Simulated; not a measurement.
# Bi3O2: a trial structure relaxed

Where does Bi3O2 go from the start given, anti-corundum type (R-3c, No. 167)?

Method: DFT PBE, scalar-relativistic, plane waves, PAW.

### Step 1. The system as given

The structure is trigonal, space group R-3c (No. 167). The conventional cell has a = 6.583 Å, b = 6.583 Å, c = 17.972 Å, α = 90.00°, β = 90.00°, γ = 120.00°. Bi (site symmetry 2) has 4 O at 2.57 to 2.73 Å as nearest neighbours. O (site symmetry 3) is surrounded by 6 Bi at 2.57 to 2.73 Å.

Structure file:

```
CELL_PARAMETERS angstrom
3.29136 1.90027 5.99078
-3.29136 1.90027 5.99078
0.00000 -3.80054 5.99078
ATOMIC_POSITIONS crystal
Bi 0.05625 0.44375 0.75000
Bi 0.75000 0.05625 0.44375
Bi 0.44375 0.75000 0.05625
Bi 0.94375 0.55625 0.25000
Bi 0.25000 0.94375 0.55625
Bi 0.55625 0.25000 0.94375
O 0.85218 0.85218 0.85218
O 0.64782 0.64782 0.64782
O 0.14782 0.14782 0.14782
O 0.35218 0.35218 0.35218
```

### Step 2. A first look at the start

File input.yaml:

```yaml
crystal:
  lattice:
    - [3.2913645837, 1.9002702284, 5.9907778086]
    - [-3.2913645837, 1.9002702284, 5.9907778086]
    - [0.0, -3.8005404569, 5.9907778086]
  atoms:
    - { symbol: Bi, position: [0.05625, 0.44375, 0.75] }
    - { symbol: Bi, position: [0.75, 0.05625, 0.44375] }
    - { symbol: Bi, position: [0.44375, 0.75, 0.05625] }
    - { symbol: Bi, position: [0.94375, 0.55625, 0.25] }
    - { symbol: Bi, position: [0.25, 0.94375, 0.55625] }
    - { symbol: Bi, position: [0.55625, 0.25, 0.94375] }
    - { symbol: O, position: [0.85218, 0.85218, 0.85218] }
    - { symbol: O, position: [0.64782, 0.64782, 0.64782] }
    - { symbol: O, position: [0.14782, 0.14782, 0.14782] }
    - { symbol: O, position: [0.35218, 0.35218, 0.35218] }
basis:
  ecutwfc: 420
kpoints:
  mp_grid: { grid: [3, 3, 3] }
hamiltonian:
  xc: pbe
scf:
  occupations: { method: gaussian, width: 0.1 }
  lower_state_search: "off"
output:
  forces: true
  stress: true
  eigenvalues: true
```

Run with:

```console
dft run input.yaml --threads 1 --pin off --max-ram 2560MiB --backend cpu --events-out ev --progress --plain --runs-dir out
```

Output, cut to the lines that bear on the results:

```text
Warning: RAYON_NUM_THREADS=1 ignored (pool sized by the plan → 1); use --threads N
[...]
Pseudopotentials: kind: paw
Pseudopotential: Bi, paw, valence charge 15, recommended cutoff 420 eV (normal), Bi.paw
Pseudopotential: O, paw, valence charge 6, recommended cutoff 420 eV (normal), O.paw
Functional definition: PBE
[...]
Crystal: 10 atoms, lattice volume = 224.815 Å³
Basis set: ecut = 420 eV, 4341 PW (Γ), exchange–correlation on 96×96×96 points (8 copies of the dense FFT grid, shifted against one another)
Bands: 69, of which v1, the nominal top of the filled ones, is band 57 counted from 1 (56 counted from 0)
Symmetry: 12 space group operations
Space group: R-3c (ITA 167), of the structure as read, at distance tolerance 6.1e-5 Å
[...]
Entropy (-TS):   -0.047713 eV (-4.771 meV/atom)
Fermi energy:    10.545071 eV
[...]
--- Forces (eV/Å), atoms counted from 1 ---
  atom   1  Bi     0.72655237     0.00000000     0.00000000
  atom   2  Bi    -0.36327618     0.62921281     0.00000000
  atom   3  Bi    -0.36327618    -0.62921281    -0.00000000
  atom   4  Bi    -0.72655237     0.00000000     0.00000000
  atom   5  Bi     0.36327618    -0.62921281    -0.00000000
  atom   6  Bi     0.36327618     0.62921281     0.00000000
  atom   7  O      0.00000000     0.00000000    -0.07212739
  atom   8  O      0.00000000    -0.00000000     0.07212739
[...]
--- Stress (GPa, compression-positive) ---
       -3.914262      -0.000000      -0.000000
       -0.000000      -3.914262      -0.000000
       -0.000000      -0.000000      -3.608491
  P = ⅓ Tr σ = -3.8123 GPa (-38.123 kbar)
--- Band table (eV; the first three rows and the last of 6) ---
[...]
```

Run time: 3.1 s. Hardware: 1 thread of Intel Xeon 6975P-C (Granite Rapids), shared host; peak memory 0.53 GiB.

From the probe: pressure -3.8 GPa, largest force 0.73 eV/Å, gap on this mesh none (metal). With stress or forces this large, a rough relaxation on a coarse mesh goes ahead of the careful one.

(Part 1 of 3 ends here.)
